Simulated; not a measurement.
# Tl2B3: a trial structure relaxed

Where does Tl2B3 go from the start given, corundum type (R-3c, No. 167)?

Computed with an electronic-structure code (DFT PBE, scalar-relativistic, plane waves, PAW, unless a step's input says otherwise).

## (1) The system as given

The structure is trigonal, space group R-3c (No. 167). The conventional cell has a = 5.853 Å, b = 5.853 Å, c = 15.979 Å, α = 90.00°, β = 90.00°, γ = 120.00°. Around Tl (site symmetry 3) lie 6 B at 2.28 to 2.42 Å. B (site symmetry 2) has 4 Tl at 2.28 to 2.42 Å as nearest neighbours.

Structure file:

```
Tl B
1.0
     2.92636    1.68954    5.32642
    -2.92636    1.68954    5.32642
     0.00000   -3.37907    5.32642
Tl B
4 6
Direct
  0.85218 0.85218 0.85218
  0.64782 0.64782 0.64782
  0.14782 0.14782 0.14782
  0.35218 0.35218 0.35218
  0.05625 0.44375 0.75000
  0.75000 0.05625 0.44375
  0.44375 0.75000 0.05625
  0.94375 0.55625 0.25000
  0.25000 0.94375 0.55625
  0.55625 0.25000 0.94375
```

## (2) Quick check of gap, pressure and forces

input.yaml reads:

```yaml
crystal:
  lattice:
    - [2.9263645318, 1.6895373501, 5.3264229017]
    - [-2.9263645318, 1.6895373501, 5.3264229017]
    - [0.0, -3.3790747004, 5.3264229017]
  atoms:
    - { symbol: Tl, position: [0.85218, 0.85218, 0.85218] }
    - { symbol: Tl, position: [0.64782, 0.64782, 0.64782] }
    - { symbol: Tl, position: [0.14782, 0.14782, 0.14782] }
    - { symbol: Tl, position: [0.35218, 0.35218, 0.35218] }
    - { symbol: B, position: [0.05625, 0.44375, 0.75] }
    - { symbol: B, position: [0.75, 0.05625, 0.44375] }
    - { symbol: B, position: [0.44375, 0.75, 0.05625] }
    - { symbol: B, position: [0.94375, 0.55625, 0.25] }
    - { symbol: B, position: [0.25, 0.94375, 0.55625] }
    - { symbol: B, position: [0.55625, 0.25, 0.94375] }
basis:
  ecutwfc: 420
kpoints:
  mp_grid: { grid: [6, 6, 6] }
hamiltonian:
  xc: pbe
scf:
  occupations: { method: gaussian, width: 0.1 }
  lower_state_search: "off"
output:
  forces: true
  stress: true
  eigenvalues: true
```

Started as:

```sh
dft run input.yaml --threads 1 --pin off --max-ram 2560MiB --backend cpu --events-out ev --progress --plain --runs-dir out
```

Output, cut to the lines that bear on the results:

```text
Warning: RAYON_NUM_THREADS=1 ignored (pool sized by the plan → 1); use --threads N
[...]
Pseudopotentials: kind: paw
Pseudopotential: Tl, paw, valence charge 13, recommended cutoff 420 eV (normal), Tl.paw
Pseudopotential: B, paw, valence charge 3, recommended cutoff 420 eV (normal), B.paw
Functional definition: PBE
[...]
Crystal: 10 atoms, lattice volume = 158.009 Å³
Basis set: ecut = 420 eV, 3131 PW (Γ), exchange–correlation on 90×90×90 points (8 copies of the dense FFT grid, shifted against one another)
Bands: 45, of which v1, the nominal top of the filled ones, is band 35 counted from 1 (34 counted from 0)
Symmetry: 12 space group operations
Space group: R-3c (ITA 167), of the structure as read, at distance tolerance 5.4e-5 Å
[...]
Entropy (-TS):   -0.027050 eV (-2.705 meV/atom)
Fermi energy:    9.982826 eV
[...]
--- Forces (eV/Å), atoms counted from 1 ---
  atom   1  Tl     0.00000000    -0.00000000     0.58636169
  atom   2  Tl     0.00000000     0.00000000    -0.58636169
  atom   3  Tl    -0.00000000     0.00000000    -0.58636169
  atom   4  Tl    -0.00000000    -0.00000000     0.58636169
  atom   5  B     -0.15713453     0.00000000    -0.00000000
  atom   6  B      0.07856727    -0.13608250    -0.00000000
  atom   7  B      0.07856727     0.13608250     0.00000000
  atom   8  B      0.15713453     0.00000000     0.00000000
[...]
--- Stress (GPa, compression-positive) ---
       13.493517       0.000000      -0.000000
        0.000000      13.493517       0.000000
        0.000000       0.000000       8.189514
  P = ⅓ Tr σ = 11.7255 GPa (117.255 kbar)
--- Band table (eV; the first three rows and the last of 32) ---
[...]
```

It took 12 s on 1 thread of Arm Neoverse V1, shared host; peak memory 0.49 GiB.

The probe gives pressure 11.7 GPa, largest force 0.59 eV/Å, gap on this mesh none (metal). 

## (3) A loose first relaxation

input.yaml: that of step 2 with these lines changed.

```diff
@@ -29 +29,6 @@
   eigenvalues: true
+relax:
+  adjacent_minimum: "off"
+  f_tol: 0.04
+  max_steps: 70
+  cell: { stress_tol: 0.4 }
```

Started as:

```sh
dft run input.yaml --threads 1 --pin off --max-ram 2560MiB --backend cpu --events-out ev --progress --plain --runs-dir out
```

Output:

```text
Warning: RAYON_NUM_THREADS=1 ignored (pool sized by the plan → 1); use --threads N
Engine: dft, aarch64-unknown-linux-gnu
[... 4 set-up lines as earlier in the session ...]
  parameter kappa = 0.804
  parameter beta = 0.06672455060314922
  exchange = pbe_x(kappa = kappa, mu = beta*pi^2/3)
  correlation = pbe_c(beta = beta)
Crystal: 10 atoms, lattice volume = 158.009 Å³
Basis set: ecut = 420 eV, 3131 PW (Γ), exchange–correlation on 90×90×90 points (8 copies of the dense FFT grid, shifted against one another)
Bands: 45, of which v1, the nominal top of the filled ones, is band 35 counted from 1 (34 counted from 0)
[... 2 set-up lines as earlier in the session ...]
k-points: 32 of 216
Non-local potential: Tl, projectors of the file, l = 0: 2, l = 1: 2, l = 2: 2, l = 3: 1
Non-local potential: B, projectors of the file, l = 0: 2, l = 1: 2, l = 2: 1
PAW form: soft (Blöchl's): semilocal exchange-correlation on the pseudo side does not see the compensation charge
PAW one-centre angular grid: Tl, 590 points (default); XC on 64 Gauss nodes
PAW one-centre angular grid: B, 110 points (default); XC on 64 Gauss nodes
Initial density: superposition of atomic densities (neutral atoms: chi_scale 0, normalization atom), corrected by the library's trained network
Initial wavefunctions: pseudopotential atomic-orbital guess
Functional: x = pbe(κ = 0.804, μ = 0.2195149727645171), c = pbe(β = 0.06672455060314922)
SCF iter   1: F=—  HF=-46691.190500 eV  |F-HF|=—  |Δ(HF+E_count)|=         —  Δρ=3.10e-3  dr2=1.51e-2  ethr=1.77e-3  ⟨swp⟩=7.1  Hψ=5720  notcnv=0
preconditioner: auto → Kerker (q_TF=auto, 2.382 Å⁻¹)  [metal: Δε(μ)=0.018 eV  Ē_g=10.888 eV  σ=0.100 eV  W_gap=0.10  n_scr=34 (ndim 8)  ℏωp=24.7 eV  f_vac=0.003  D(μ)=5.43/eV (n_scr^D=46)]
SCF iter   2: F=—  HF=-46691.192079 eV  |F-HF|=—  |Δ(HF+E_count)|=   1.58e-3  Δρ=1.79e-3  dr2=5.20e-3  ethr=2.16e-5  ⟨swp⟩=2.5  Hψ=2724  notcnv=0  defer=1
SCF iter   3: F=—  HF=-46691.192928 eV  |F-HF|=—  |Δ(HF+E_count)|=   8.49e-4  Δρ=3.41e-4  dr2=2.05e-4  ethr=7.43e-6  ⟨swp⟩=2.3  Hψ=2405  notcnv=0  defer=1
SCF iter   4: F=—  HF=-46691.193035 eV  |F-HF|=—  |Δ(HF+E_count)|=   1.07e-4  Δρ=8.98e-5  dr2=1.80e-5  ethr=2.92e-7  ⟨swp⟩=2.0  Hψ=1898  notcnv=0  defer=1
SCF iter   5: F=—  HF=-46691.193115 eV  |F-HF|=—  |Δ(HF+E_count)|=   7.97e-5  Δρ=2.83e-5  dr2=1.92e-6  ethr=2.57e-8  ⟨swp⟩=2.0  Hψ=1905  notcnv=0  defer=1
SCF iter   6: F=—  HF=-46691.193116 eV  |F-HF|=—  |Δ(HF+E_count)|=   1.17e-6  Δρ=7.57e-6  dr2=1.80e-7  ethr=2.75e-9  ⟨swp⟩=2.0  Hψ=1925  notcnv=0  defer=1
SCF iter   7: F=-46691.193116 eV  HF=-46691.193116 eV  |F-HF|=3.11e-9  |Δ(HF+E_count)|=   3.69e-8  Δρ=3.26e-6  dr2=3.05e-8  ethr=1.43e-10  ⟨swp⟩=8.4  Hψ=5698  notcnv=0
SCF 1 converged in 7 iterations: F = -46691.193116 eV  dr2 = 3.05e-8
relax step   1: F+E_penalty+E_count = -46691.19311632 eV  Δ(F+E_penalty+E_count) = +0.000e0 eV  max|allowed force component| = 5.864e-1 eV/Å  Δτ_max = 0.0000 Å  P = +11.726 GPa  Ω = 158.009 Å³  (7 SCF iters, dr2 threshold 1.00e-7 eV, accepted)
Crystal: 10 atoms, lattice volume = 176.144 Å³
Basis set: ecut = 420 eV, 3421 PW (Γ), exchange–correlation on 90×90×90 points (8 copies of the dense FFT grid, shifted against one another)
Initial density: handed on by an earlier stage of this run
Initial wavefunctions: those handed on with the density
iter 1 solved again at ethr=4.71e-4 eV; its pass at ethr=3.10e-3 eV (dr2=3.30e-1 eV) is discarded
SCF iter   1: F=—  HF=-46692.235308 eV  |F-HF|=—  |Δ(HF+E_count)|=         —  Δρ=1.21e-2  dr2=3.34e-1  ethr=4.71e-4  ⟨swp⟩=1.1  Hψ=8018  notcnv=0
preconditioner: auto → Kerker (q_TF=auto, 2.339 Å⁻¹)  [metal: Δε(μ)=0.044 eV  Ē_g=10.622 eV  σ=0.100 eV  W_gap=0.24  n_scr=34 (ndim 8)  ℏωp=23.4 eV  f_vac=0.000  D(μ)=6.04/eV (n_scr^D=58)]
SCF iter   2: F=—  HF=-46692.150202 eV  |F-HF|=—  |Δ(HF+E_count)|=   8.51e-2  Δρ=6.21e-3  dr2=8.00e-2  ethr=4.71e-4  ⟨swp⟩=2.9  Hψ=2516  notcnv=0
SCF iter   3: F=—  HF=-46692.128239 eV  |F-HF|=—  |Δ(HF+E_count)|=   2.20e-2  Δρ=1.15e-3  dr2=2.15e-3  ethr=1.14e-4  ⟨swp⟩=2.0  Hψ=1928  notcnv=0
SCF iter   4: F=—  HF=-46692.128601 eV  |F-HF|=—  |Δ(HF+E_count)|=   3.62e-4  Δρ=2.43e-4  dr2=1.78e-4  ethr=3.08e-6  ⟨swp⟩=2.9  Hψ=2624  notcnv=0
SCF iter   5: F=—  HF=-46692.128765 eV  |F-HF|=—  |Δ(HF+E_count)|=   1.65e-4  Δρ=8.76e-5  dr2=2.72e-5  ethr=2.54e-7  ⟨swp⟩=2.0  Hψ=1926  notcnv=0
SCF iter   6: F=—  HF=-46692.128781 eV  |F-HF|=—  |Δ(HF+E_count)|=   1.52e-5  Δρ=2.68e-5  dr2=2.72e-6  ethr=3.89e-8  ⟨swp⟩=2.0  Hψ=1926  notcnv=0
SCF iter   7: F=-46692.128782 eV  HF=-46692.128782 eV  |F-HF|=5.46e-8  |Δ(HF+E_count)|=   1.17e-6  Δρ=8.16e-6  dr2=2.06e-7  ethr=1.43e-9  ⟨swp⟩=5.6  Hψ=5386  notcnv=0
SCF 2 converged in 7 iterations: F = -46692.128782 eV  dr2 = 2.06e-7
relax step   2: F+E_penalty+E_count = -46692.12878177 eV  Δ(F+E_penalty+E_count) = -9.357e-1 eV  max|allowed force component| = 1.720e-1 eV/Å  Δτ_max = 0.0927 Å  P = +1.275 GPa  Ω = 176.144 Å³  energy of the carried Pulay correction = -1.270e-2 eV  (7 SCF iters, dr2 threshold 1.00e-6 eV, accepted)
Crystal: 10 atoms, lattice volume = 176.709 Å³
Basis set: ecut = 420 eV, 3479 PW (Γ), exchange–correlation on 90×90×90 points (8 copies of the dense FFT grid, shifted against one another)
iter 1 solved again at ethr=6.40e-5 eV; its pass at ethr=3.10e-3 eV (dr2=4.48e-2 eV) is discarded
SCF iter   1: F=—  HF=-46692.326674 eV  |F-HF|=—  |Δ(HF+E_count)|=         —  Δρ=6.95e-3  dr2=4.48e-2  ethr=6.40e-5  ⟨swp⟩=1.3  Hψ=8076  notcnv=0
preconditioner: auto → Kerker (q_TF=auto, 2.338 Å⁻¹)  [metal: Δε(μ)=0.037 eV  Ē_g=10.382 eV  σ=0.100 eV  W_gap=0.21  n_scr=32 (ndim 8)  ℏωp=23.4 eV  f_vac=0.000  D(μ)=5.89/eV (n_scr^D=58)]
SCF iter   2: F=—  HF=-46692.324013 eV  |F-HF|=—  |Δ(HF+E_count)|=   2.66e-3  Δρ=4.06e-3  dr2=1.65e-2  ethr=6.40e-5  ⟨swp⟩=1.0  Hψ=1440  notcnv=0
SCF iter   3: F=—  HF=-46692.322954 eV  |F-HF|=—  |Δ(HF+E_count)|=   1.06e-3  Δρ=3.61e-4  dr2=2.65e-4  ethr=2.36e-5  ⟨swp⟩=1.8  Hψ=1908  notcnv=0
SCF iter   4: F=—  HF=-46692.323072 eV  |F-HF|=—  |Δ(HF+E_count)|=   1.19e-4  Δρ=1.55e-4  dr2=6.67e-5  ethr=3.79e-7  ⟨swp⟩=2.2  Hψ=2525  notcnv=0
SCF iter   5: F=—  HF=-46692.323090 eV  |F-HF|=—  |Δ(HF+E_count)|=   1.73e-5  Δρ=4.53e-5  dr2=5.67e-6  ethr=9.53e-8  ⟨swp⟩=2.8  Hψ=2513  notcnv=0
SCF iter   6: F=—  HF=-46692.323092 eV  |F-HF|=—  |Δ(HF+E_count)|=   2.03e-6  Δρ=1.83e-5  dr2=1.08e-6  ethr=1.43e-9  ⟨swp⟩=5.2  Hψ=5531  notcnv=0
SCF iter   7: F=-46692.323092 eV  HF=-46692.323092 eV  |F-HF|=6.49e-9  |Δ(HF+E_count)|=   4.34e-7  Δρ=5.02e-6  dr2=7.57e-8  ethr=1.43e-9  ⟨swp⟩=4.3  Hψ=4406  notcnv=0
SCF 3 converged in 7 iterations: F = -46692.323092 eV  dr2 = 7.57e-8
relax step   3: F+E_penalty+E_count = -46692.32309221 eV  Δ(F+E_penalty+E_count) = -1.943e-1 eV  max|allowed force component| = 1.446e-1 eV/Å  Δτ_max = 0.1112 Å  P = -0.245 GPa  Ω = 176.709 Å³  energy of the carried Pulay correction = -1.307e-2 eV  (7 SCF iters, dr2 threshold 1.00e-6 eV, accepted)
[... from here on, the SCF cycles and remarks between the steps are left out ...]
relax step   4: F+E_penalty+E_count = -46692.43824854 eV  Δ(F+E_penalty+E_count) = -1.152e-1 eV  max|allowed force component| = 1.545e-1 eV/Å  Δτ_max = 0.0842 Å  P = -0.409 GPa  Ω = 173.442 Å³  energy of the carried Pulay correction = -1.089e-2 eV  (6 SCF iters, dr2 threshold 1.00e-6 eV, accepted)
relax step   5: F+E_penalty+E_count = -46692.58894812 eV  Δ(F+E_penalty+E_count) = -1.507e-1 eV  max|allowed force component| = 1.612e-1 eV/Å  Δτ_max = 0.0415 Å  P = -0.407 GPa  Ω = 169.871 Å³  energy of the carried Pulay correction = -8.464e-3 eV  (6 SCF iters, dr2 threshold 1.00e-6 eV, accepted)
relax step   6: F+E_penalty+E_count = -46692.60376005 eV  Δ(F+E_penalty+E_count) = -1.481e-2 eV  max|allowed force component| = 5.658e-2 eV/Å  Δτ_max = 0.0876 Å  P = +0.486 GPa  Ω = 165.647 Å³  energy of the carried Pulay correction = -5.521e-3 eV  (6 SCF iters, dr2 threshold 1.00e-6 eV, accepted)
relax step   7: F+E_penalty+E_count = -46692.63869017 eV  Δ(F+E_penalty+E_count) = -3.493e-2 eV  max|allowed force component| = 4.351e-2 eV/Å  Δτ_max = 0.0236 Å  P = +0.072 GPa  Ω = 167.545 Å³  energy of the carried Pulay correction = -6.852e-3 eV  (5 SCF iters, dr2 threshold 1.00e-6 eV, accepted)
relax step   8: F+E_penalty+E_count = -46692.62840077 eV  Δ(F+E_penalty+E_count) = +1.029e-2 eV  max|allowed force component| = 1.065e-1 eV/Å  Δτ_max = 0.0544 Å  P = +0.143 GPa  Ω = 168.869 Å³  energy of the carried Pulay correction = -7.772e-3 eV  (5 SCF iters, dr2 threshold 5.63e-7 eV, rejected (line search))
relax step   9: F+E_penalty+E_count = -46692.64101272 eV  Δ(F+E_penalty+E_count) = -2.323e-3 eV  max|allowed force component| = 8.487e-2 eV/Å  Δτ_max = 0.0314 Å  P = +0.242 GPa  Ω = 167.788 Å³  energy of the carried Pulay correction = -7.022e-3 eV  (7 SCF iters, accepted)
relax step  10: F+E_penalty+E_count = -46692.64276177 eV  Δ(F+E_penalty+E_count) = -1.749e-3 eV  max|allowed force component| = 9.340e-3 eV/Å  Δτ_max = 0.0083 Å  P = -0.054 GPa  Ω = 168.505 Å³  energy of the carried Pulay correction = -7.520e-3 eV  (4 SCF iters, dr2 threshold 4.50e-7 eV, accepted)
Basis set: ecut = 420 eV, 3285 PW (Γ), exchange–correlation on 80×80×80 points (8 copies of the dense FFT grid, shifted against one another)
Initial wavefunctions: pseudopotential atomic-orbital guess (no wavefunctions were taken with the density)
iter 1 solved again at ethr=5.38e-8 eV; its pass at ethr=3.10e-3 eV (dr2=3.76e-5 eV) is discarded
SCF iter   1: F=—  HF=-46692.677376 eV  |F-HF|=—  |Δ(HF+E_count)|=         —  Δρ=3.50e-4  dr2=2.41e-5  ethr=5.38e-8  ⟨swp⟩=3.0  Hψ=9471  notcnv=0
preconditioner: auto → Kerker (q_TF=auto, 2.357 Å⁻¹)  [metal: Δε(μ)=0.074 eV  Ē_g=10.545 eV  σ=0.100 eV  W_gap=0.39  n_scr=32 (ndim 8)  ℏωp=23.9 eV  f_vac=0.000  D(μ)=3.20/eV (n_scr^D=14)]
SCF iter   2: F=—  HF=-46692.677609 eV  |F-HF|=—  |Δ(HF+E_count)|=   2.33e-4  Δρ=1.89e-4  dr2=6.73e-6  ethr=3.44e-8  ⟨swp⟩=2.0  Hψ=1919  notcnv=0
SCF iter   3: F=—  HF=-46692.677683 eV  |F-HF|=—  |Δ(HF+E_count)|=   7.37e-5  Δρ=9.95e-6  dr2=6.79e-8  ethr=9.62e-9  ⟨swp⟩=2.0  Hψ=2569  notcnv=0
SCF iter   4: F=—  HF=-46692.677685 eV  |F-HF|=—  |Δ(HF+E_count)|=   2.31e-6  Δρ=1.28e-6  dr2=3.66e-9  ethr=9.14e-12  ⟨swp⟩=5.7  Hψ=5649  notcnv=0
SCF iter   5: F=-46692.677685 eV  HF=-46692.677685 eV  |F-HF|=1.24e-10  |Δ(HF+E_count)|=  7.79e-10  Δρ=4.48e-7  dr2=5.41e-10  ethr=5.23e-12  ⟨swp⟩=2.0  Hψ=4574  notcnv=0
SCF 11 converged in 5 iterations: F = -46692.677685 eV  dr2 = 5.41e-10
relax step  11: F+E_penalty+E_count = -46692.67768501 eV  Δ(F+E_penalty+E_count) = -3.492e-2 eV  max|allowed force component| = 5.418e-3 eV/Å  Δτ_max = 0.0000 Å  P = +0.104 GPa  Ω = 168.505 Å³  stress off target by 2.39e-1 GPa  SCF on the basis re-selected at this cell (its energy is not comparable with the rows above)  (5 SCF iters)
basis re-selected at this cell: Δ(F+E_penalty+E_count) = -3.492e-2 eV, ΔP = +0.158 GPa vs the last step (what re-selecting the basis moved, of the pressure what is left beyond the Pulay correction that the steps carried, after the strain that the cell walked since its last selection, with what the two solves' SCF thresholds leave and, on support functions, any second-order correction that the steps lacked; it is no measure of the basis error at this ecutwfc). The dense FFT grid was sized anew with the basis: this SCF ran on 40×40×40 points, the steps before it on 45×45×45, so part of this shift can come from that change (see relax.cell in the input reference). This SCF's stress stands 2.39e-1 GPa from its target on what of the cell is left free (relax.cell.stress_tol is 4.00e-1 GPa) and its largest allowed force component is 5.42e-3 eV/Å (relax.f_tol is 4.00e-2 eV/Å): within both
SCF converged after 5 iterations
Free energy (F): -46692.677685 eV
Harris-Foulkes:  -46692.677685 eV  (|F-HF|=1.24e-10)
Internal energy: -46692.661696 eV  (E = F + TS)
E sigma→0 (E₀):  -46692.669690 eV
Entropy (-TS):   -0.015989 eV (-1.599 meV/atom)
Fermi energy:    9.053481 eV
--- Per-component energies (eV) ---
  E_band       = 42.023949
  E_kinetic    = 1580.593520
  E_local      = -3919.165735  (includes V_loc(G=0)·N_el)
  E_nonlocal   = 1350.131350
  E_hartree    = 1464.456731
  E_xc         = -1094.026186
  E_vxc        = -771.352086  (∫ρ·V_xc dr)
  E_paw        = -41140.333430  (= ΣΔE_a)
  E_vpaw       = -1127.097437  (= ΣTr[D̂ρ^β])
  E_aug_tail   = 0.000128  (compensation charges beyond the density's cutoff)
  E_ewald      = -4934.318073
  E_smearing   = -0.015989  (= −TS)
  E_closure    = 0.000000  (closes the sum)
  Σ components = -46692.677685   (vs F -46692.677685, Δ=0.00e0)
--- Forces (eV/Å), atoms counted from 1 ---
  atom   1  Tl     0.00000000     0.00000000    -0.00401857
  atom   2  Tl     0.00000000    -0.00000000     0.00401857
  atom   3  Tl    -0.00000000    -0.00000000     0.00401857
  atom   4  Tl    -0.00000000     0.00000000    -0.00401857
  atom   5  B     -0.00541818    -0.00000000    -0.00000000
  atom   6  B      0.00270909    -0.00469228    -0.00000000
  atom   7  B      0.00270909     0.00469228     0.00000000
  atom   8  B      0.00541818     0.00000000    -0.00000000
  atom   9  B     -0.00270909     0.00469228     0.00000000
  atom  10  B     -0.00270909    -0.00469228    -0.00000000
  max |Σ_I F_I| component: 1.13e-16 eV/Å
--- Stress (GPa, compression-positive) ---
        0.238940      -0.000000       0.000000
       -0.000000       0.238940       0.000000
        0.000000       0.000000      -0.164440
  P = ⅓ Tr σ = 0.1045 GPa (1.045 kbar)
--- Band table (eV; the first three rows and the last of 32) ---
  k-point 0: bands = ["-2.9424", "-2.9424", "-2.7085", "-2.6655", "-2.6655", "-2.6317", "-2.6317", "-2.5610", "-2.4143", "-2.4143", "-2.3910", "-2.3910", "-2.3389", "-2.3188", "-2.3188", "-2.2968", "-2.2098", "-2.2098", "-2.1634", "-2.1634", "-2.0314", "1.8471", "2.3308", "3.0911", "3.0911", "4.1269", "4.1693", "4.1693", "4.3233", "5.6997", "5.6997", "6.5804", "6.7912", "7.7060", "7.7060", "10.2287", "10.2287", "11.1095", "11.1095", "12.1592", "12.1592", "12.2309", "12.2309", "12.4258", "12.9533"]
  k-point 1: bands = ["-2.9284", "-2.9235", "-2.7039", "-2.6837", "-2.6702", "-2.6395", "-2.6114", "-2.5475", "-2.4398", "-2.4347", "-2.4001", "-2.3786", "-2.3323", "-2.3221", "-2.2882", "-2.2163", "-2.2107", "-2.2010", "-2.1619", "-2.1463", "-2.0377", "1.2506", "2.1853", "2.9080", "3.3744", "3.7982", "4.1458", "4.3748", "4.5124", "6.0612", "6.0868", "6.6011", "7.1517", "8.1531", "8.2749", "9.1940", "9.6051", "11.0944", "11.1498", "11.4246", "12.0424", "12.1773", "12.3129", "12.5390", "13.5751"]
  k-point 2: bands = ["-2.8832", "-2.8733", "-2.7585", "-2.7142", "-2.6579", "-2.6428", "-2.5598", "-2.5474", "-2.4898", "-2.4708", "-2.3988", "-2.3752", "-2.3504", "-2.3246", "-2.2383", "-2.2119", "-2.2118", "-2.2024", "-2.1521", "-2.1048", "-1.6880", "0.1183", "2.1387", "2.5673", "3.5408", "3.8826", "4.1434", "4.5250", "4.5965", "6.1590", "7.0537", "7.3914", "7.8415", "8.0856", "8.6519", "9.1653", "9.5041", "10.0274", "11.0670", "11.0960", "11.4715", "11.9086", "12.1368", "12.2601", "13.7497"]
  k-point 31: bands = ["-2.7950", "-2.7950", "-2.7950", "-2.7950", "-2.5695", "-2.5695", "-2.5233", "-2.5233", "-2.5233", "-2.5233", "-2.3898", "-2.3898", "-2.3592", "-2.3592", "-2.3592", "-2.3592", "-2.1733", "-2.1733", "-2.1733", "-2.1733", "-0.4267", "-0.4267", "1.9692", "1.9692", "3.1331", "3.1331", "3.1331", "3.1331", "7.2704", "7.2704", "7.8260", "7.8260", "7.8260", "7.8260", "10.0130", "10.0130", "10.7567", "10.7567", "10.7567", "10.7567", "11.2743", "11.2743", "11.2743", "11.2743", "13.8442"]
--- Relaxed structure (10 steps of the walk, 9 accepted, 1 SCFs on fresh bases) ---
  F+E_penalty+E_count = -46692.67768501 eV   max|allowed force component| = 5.418e-3 eV/Å   (the final SCF, on the basis selected at the relaxed cell)
  cell:  # Å, volume = 168.5046 Å³
    - [3.255438096578662, 1.8795280613611292, 4.589890080763324]
    - [-3.255438096578662, 1.8795280613611292, 4.589890080763324]
    - [-4.163558884977265e-33, -3.75905612280843, 4.589890080728035]
  atoms:
    - { symbol: Tl, position: [0.868765734001571, 0.868765734001571, 0.8687657340015711] }
    - { symbol: Tl, position: [0.6312342659984288, 0.6312342659984288, 0.6312342659984289] }
    - { symbol: Tl, position: [0.13123426599842886, 0.13123426599842883, 0.13123426599842886] }
    - { symbol: Tl, position: [0.36876573400157114, 0.36876573400157114, 0.36876573400157125] }
    - { symbol: B, position: [0.052486474753497436, 0.44751352524650245, 0.75] }
    - { symbol: B, position: [0.75, 0.052486474753497436, 0.44751352524650245] }
    - { symbol: B, position: [0.44751352524650245, 0.7499999999999999, 0.05248647475349755] }
    - { symbol: B, position: [0.9475135252465025, 0.5524864747534975, 0.25000000000000006] }
    - { symbol: B, position: [0.24999999999999967, 0.9475135252465022, 0.5524864747534974] }
    - { symbol: B, position: [0.5524864747534977, 0.2500000000000001, 0.9475135252465027] }
```

Run time: 2.5 min. Hardware: 1 thread of Arm Neoverse V1, shared host; peak memory 0.51 GiB.

Relaxation path:

```
step  energy from step 1 (eV/cell)  largest force component (eV/Å)  pressure (GPa)  volume (Å³)
   1                        0.0000                          0.5864           11.73       158.01
   2                       -0.9357                          0.1720            1.27       176.14
   3                       -1.1300                          0.1446           -0.24       176.71
   4                       -1.2451                          0.1545           -0.41       173.44
   5                       -1.3958                          0.1612           -0.41       169.87
   6                       -1.4106                          0.0566            0.49       165.65
   7                       -1.4456                          0.0435            0.07       167.54
   8                       -1.4353                          0.1065            0.14       168.87
   9                       -1.4479                          0.0849            0.24       167.79
  10                       -1.4496                          0.0093           -0.05       168.50
  11                       -1.4846                          0.0054            0.10       168.50
```

Step 1 is the start. Step 11 repeats the geometry before it on a plane-wave basis chosen anew for that cell, so its energy need not be comparable with the rows above. Step 8 was tried and not accepted.

Lengths and angles in the start's conventional setting:

|  | before | after | change |
| --- | --- | --- | --- |
| a (Å) | 5.853 | 6.511 | +11.2 % |
| b (Å) | 5.853 | 6.511 | +11.2 % |
| c (Å) | 15.979 | 13.770 | -13.8 % |
| volume (Å³/atom) | 15.80 | 16.85 | +6.6 % |
| shortest distance (Å) | 2.281 | 2.371 | +4.0 % |
| space group (0.01 Å) | R-3c | R-3c | same |

The run keeps the 12 symmetry operations of the start, so it could not have lowered the symmetry.

[end of part 1 of 3]
